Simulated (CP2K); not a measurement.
**BSiNH6Se (SMILES B[SiH](N)[SeH]) at PM6**

What is the vertical ionisation energy of BSiNH6Se at PM6? 

Program for the calculation: CP2K 2026.2.

**1. Starting point**

The species is BSiNH6Se (10 atoms), meant as a singlet with charge 0. As SMILES, `B[SiH](N)[SeH]`. Geometry: a GFN2-xTB relaxation, a rough one for these elements and not checked as a minimum. This is one conformer, not always the lowest.

Bond lengths: B1–Si2 1.958 Å, Si2–N3 1.724 Å, Si2–Se4 2.345 Å, B1–H5 1.167 Å, B1–H6 1.168 Å, Si2–H7 1.482 Å, N3–H8 1.009 Å, N3–H9 1.006 Å, Se4–H10 1.431 Å. Some angles: B1–Si2–N3 110.1°, B1–Si2–Se4 113.9°, N3–Si2–Se4 99.6°, B1–Si2–H7 117.4°, N3–Si2–H7 113.5°, Se4–Si2–H7 100.5°, Si2–B1–H5 122.5°, Si2–B1–H6 120.1°, Si2–N3–H8 119.3°, Si2–N3–H9 120.2°.

**2. Energy and gradient at PM6**

molecule.inp

```
&FORCE_EVAL
  METHOD Quickstep
  &DFT
    &QS
      METHOD PM6
      EPS_DEFAULT 1.0E-10
      &SE
        &COULOMB
          CUTOFF [angstrom] 50
          RC_RANGE [angstrom] 0
        &END COULOMB
        &EXCHANGE
          CUTOFF [angstrom] 50
          RC_RANGE [angstrom] 0
        &END EXCHANGE
      &END SE
    &END QS
    &POISSON
      PERIODIC NONE
      POISSON_SOLVER ANALYTIC
    &END POISSON
    &SCF
      SCF_GUESS ATOMIC
      EPS_SCF 1.0E-06
      MAX_SCF 150
      ADDED_MOS 2
      &DIAGONALIZATION
        ALGORITHM STANDARD
      &END DIAGONALIZATION
      &MIXING
        METHOD DIRECT_P_MIXING
        ALPHA 0.4
      &END MIXING
    &END SCF
    &PRINT
      &MOMENTS
        PERIODIC F
        REFERENCE COM
        MAX_MOMENT 1
      &END MOMENTS
      &MO ON
        ENERGIES T
        OCCUPATION_NUMBERS T
        NDIGITS 6
        &EACH
          QS_SCF 0
        &END EACH
        ADD_LAST NUMERIC
      &END MO
      &HIRSHFELD OFF
      &END HIRSHFELD
    &END PRINT
  &END DFT
  &SUBSYS
    &CELL
      ABC 15.7 15.7 16
      PERIODIC NONE
    &END CELL
    &COORD
      B     -1.396620     0.974810    -0.304030
      Si     0.304490     0.158000     0.219640
      N      0.023050    -1.363630     0.980690
      Se     1.617970    -0.548170    -1.590420
      H     -1.895670     0.775140    -1.340420
      H     -1.945610     1.701870     0.426110
      H      1.276270     1.010510     0.943450
      H      0.767810    -2.043520     1.013970
      H     -0.538610    -1.417280     1.813690
      H      1.786920     0.752290    -2.162690
    &END COORD
    &TOPOLOGY
      &CENTER_COORDINATES
      &END CENTER_COORDINATES
    &END TOPOLOGY
  &END SUBSYS
  &PRINT
    &FORCES ON
    &END FORCES
  &END PRINT
&END FORCE_EVAL
&GLOBAL
  PROJECT molecule
  RUN_TYPE ENERGY_FORCE
  PRINT_LEVEL MEDIUM
&END GLOBAL
```

Started as:

```bash
$ OMP_NUM_THREADS=1 cp2k.psmp -i molecule.inp -o molecule.out
```

What it wrote:

```text
CP2K| version string:                                       CP2K version 2026.2
[...]
 GLOBAL| Method name                                                        CP2K
[...]
 GLOBAL| Run type                                                   ENERGY_FORCE
[...]
                             - Atoms:                                         10
[...]
                             - Spherical basis functions:                     27
[...]
 Number of electrons:                                                         24
[...]
     1 P_Mix/Diag. 0.40E+00    0.0     0.89098043       -14.0602012903 -1.41E+01
[...]
    21 DIIS/Diag.  0.86E-07    0.0     0.00000023       -19.4384448476 -2.70E-12
  *** SCF run converged in    21 steps ***
  Core-core repulsion energy [eV]:                           1134.57587771162753
  Core Hamiltonian energy [eV]:                              -800.23296326563002
  Two-electron integral energy [eV]:                        -1726.57979753846575
  Electronic energy [eV]:                                   -1663.52286203486278
  Total energy [eV]:                                         -528.94698432323537
  Atomic reference energy [eV]:                               531.06820621005454
  Heat of formation [kcal/mol]:                                48.91654265871126
[...]
 SE_DIPOLE| Moment [Debye]          0.68809716      -0.73471224      -1.93504706
 SE_DIPOLE| Derivative [a.u.]       0.00000000       0.00000000       0.00000000
 ENERGY| Total FORCE_EVAL ( QS ) energy [hartree]            -19.438444847625718
 FORCES| Atomic forces [hartree/bohr]
 FORCES|   Atom     x               y               z               |f|
 FORCES|      1 -7.07125524E-03  5.00793475E-03  1.97882507E-03   8.88807121E-03
 FORCES|      2  4.13391661E-02 -1.12849687E-02 -2.13366740E-02   4.78699366E-02
 FORCES|      3  5.43651622E-04  1.07228322E-02  1.70745360E-02   2.01696422E-02
 FORCES|      4 -4.71517389E-03 -1.74227355E-02  1.23395779E-03   1.80916342E-02
 FORCES|      5 -3.93024399E-03 -1.53720329E-03 -9.93505925E-03   1.07942213E-02
 FORCES|      6 -6.92796351E-03  7.55798657E-03  6.57465260E-03   1.21797330E-02
 FORCES|      7 -1.04436024E-02  5.19769892E-03  3.42248600E-03   1.21572331E-02
 FORCES|      8 -2.82167024E-03 -9.80051278E-03  7.92718346E-04   1.02293830E-02
 FORCES|      9 -5.55213408E-03 -8.51839730E-03  2.06051537E-03   1.03747293E-02
 FORCES|     10 -4.20774318E-04  2.00773651E-02 -1.86595788E-03   2.01682780E-02
 FORCES| Sum    -2.49800181E-16 -2.77555756E-17 -2.49800181E-16
 FORCES| Total atomic force                                       3.54359468E-16
[...]
```

Run time: 0.28 s. Hardware: 1 thread of Arm Neoverse V1, shared host.

**3. The doublet cation at the same level**

qs.inp

```
&FORCE_EVAL
   METHOD QS
   &DFT
      CHARGE 1
      MULTIPLICITY 2
      SPIN_POLARIZED T
      &QS
         METHOD PM6
         EPS_DEFAULT 1.0E-10
         &SE
            &COULOMB
               CUTOFF [angstrom] 50
               RC_RANGE [angstrom] 0
            &END
            &EXCHANGE
               CUTOFF [angstrom] 50
               RC_RANGE [angstrom] 0
            &END
         &END
      &END
      # no periodic images
      &POISSON
         PERIODIC NONE
         POISSON_SOLVER ANALYTIC
      &END
      &SCF
         SCF_GUESS ATOMIC
         EPS_SCF 1.0E-06
         MAX_SCF 150
         &DIAGONALIZATION
            ALGORITHM STANDARD
         &END
         &MIXING
            METHOD DIRECT_P_MIXING
            ALPHA 0.4
         &END
      &END
      # extra output
      &PRINT
         &MOMENTS
            PERIODIC F
            REFERENCE COM
            MAX_MOMENT 1
         &END
         &MO ON
            ENERGIES T
            OCCUPATION_NUMBERS T
            NDIGITS 6
            &EACH
               QS_SCF 0
            &END
            ADD_LAST NUMERIC
         &END
         &HIRSHFELD OFF
         &END
      &END
   &END
   &SUBSYS
      &CELL
         ABC [angstrom] 15.7 15.7 16
         PERIODIC NONE
      &END
      &COORD
         B     -1.396620     0.974810    -0.304030
         Si     0.304490     0.158000     0.219640
         N      0.023050    -1.363630     0.980690
         Se     1.617970    -0.548170    -1.590420
         H     -1.895670     0.775140    -1.340420
         H     -1.945610     1.701870     0.426110
         H      1.276270     1.010510     0.943450
         H      0.767810    -2.043520     1.013970
         H     -0.538610    -1.417280     1.813690
         H      1.786920     0.752290    -2.162690
      &END
      &TOPOLOGY
         &CENTER_COORDINATES
         &END
      &END
   &END
   # extra output
   &PRINT
      &FORCES ON
      &END
   &END
&END
&GLOBAL
   PROJECT_NAME qs
   RUN_TYPE ENERGY_FORCE
   PRINT_LEVEL MEDIUM
&END
```

Started as:

```bash
$ OMP_NUM_THREADS=1 cp2k.psmp -i qs.inp -o qs.out
```

What it wrote:

```text
CP2K| version string:                                       CP2K version 2026.2
[...]
 GLOBAL| Method name                                                        CP2K
[...]
 GLOBAL| Run type                                                   ENERGY_FORCE
[...]
                             - Atoms:                                         10
[...]
                             - Spherical basis functions:                     27
[...]
 Number of electrons:                                                         12
[...]
     1 P_Mix/Diag. 0.40E+00    0.0     0.54521024       -13.7736641470 -1.38E+01
[...]
    26 DIIS/Diag.  0.24E-06    0.0     0.00000069       -19.1387490793 -2.26E-12
  *** SCF run converged in    26 steps ***
  Core-core repulsion energy [eV]:                           1134.57587771162753
  Core Hamiltonian energy [eV]:                              -772.42108785737685
  Two-electron integral energy [eV]:                        -1765.89327516986100
  Electronic energy [eV]:                                   -1655.36772544230712
  Total energy [eV]:                                         -520.79184773067982
  Atomic reference energy [eV]:                               531.06820621005454
  Heat of formation [kcal/mol]:                               236.97847502712199
[...]
 SE_DIPOLE| Moment [Debye]         -0.19449674      -1.27227544      -0.72143594
 SE_DIPOLE| Derivative [a.u.]       0.00000000       0.00000000       0.00000000
 ENERGY| Total FORCE_EVAL ( QS ) energy [hartree]            -19.138749079283897
 FORCES| Atomic forces [hartree/bohr]
 FORCES|   Atom     x               y               z               |f|
 FORCES|      1 -7.95202115E-03  3.87780985E-03 -9.38975505E-03   1.29011453E-02
 FORCES|      2  1.41889625E-02 -3.59533637E-03  1.72597889E-02   2.26308067E-02
 FORCES|      3  8.94727803E-03  1.88369689E-02  4.99312035E-03   2.14433307E-02
 FORCES|      4  8.66006088E-03 -2.32670584E-02 -1.37371490E-02   2.83736132E-02
 FORCES|      5 -4.27062202E-03 -1.54067076E-03 -9.93033854E-03   1.09189515E-02
 FORCES|      6 -3.98390930E-03  6.02559580E-03  9.97556849E-03   1.23163024E-02
 FORCES|      7 -3.02449031E-03  2.40635993E-03 -3.12583216E-03   4.97080843E-03
 FORCES|      8 -3.46846507E-03 -1.40410093E-02  4.06222608E-03   1.50227119E-02
 FORCES|      9 -8.71626355E-03 -1.01470413E-02  4.90441143E-03   1.42474190E-02
 FORCES|     10 -3.80529998E-04  2.14443817E-02 -5.01204057E-03   2.20255955E-02
 FORCES| Sum     2.77555756E-17  1.24900090E-16  2.56739074E-16
 FORCES| Total atomic force                                       2.86854243E-16
[...]
```

Wall time 0.34 s (1 thread of Arm Neoverse V1, shared host).

**4. Results**

At PM6:

| quantity | value |
| --- | --- |
| singlet BSiNH6Se: total energy | -19.43844 Eh |
| singlet BSiNH6Se: dipole moment | 2.18 D |
| singlet BSiNH6Se: HOMO energy | -8.40 eV |
| singlet BSiNH6Se: LUMO energy | -1.38 eV |
| singlet BSiNH6Se: HOMO–LUMO gap | 7.02 eV |
| singlet BSiNH6Se: heat of formation at this unrelaxed shape | 48.9 kcal/mol |
| singlet BSiNH6Se: largest force on an atom | 2.462 eV/Å |
| doublet cation: total energy | -19.13875 Eh |
| doublet cation: HOMO energy (highest over α and β) | -13.45 eV |
| doublet cation: heat of formation at this unrelaxed shape | 237.0 kcal/mol |
| doublet cation: largest force on an atom | 1.459 eV/Å |
| vertical ionisation energy (to the doublet cation) | 8.155 eV |

What this shows: Removing an electron at fixed nuclei costs 8.16 eV (787 kJ/mol). The largest force (singlet BSiNH6Se) is 2.46 eV/Å: the shape isn't a stationary point for this species at this level.
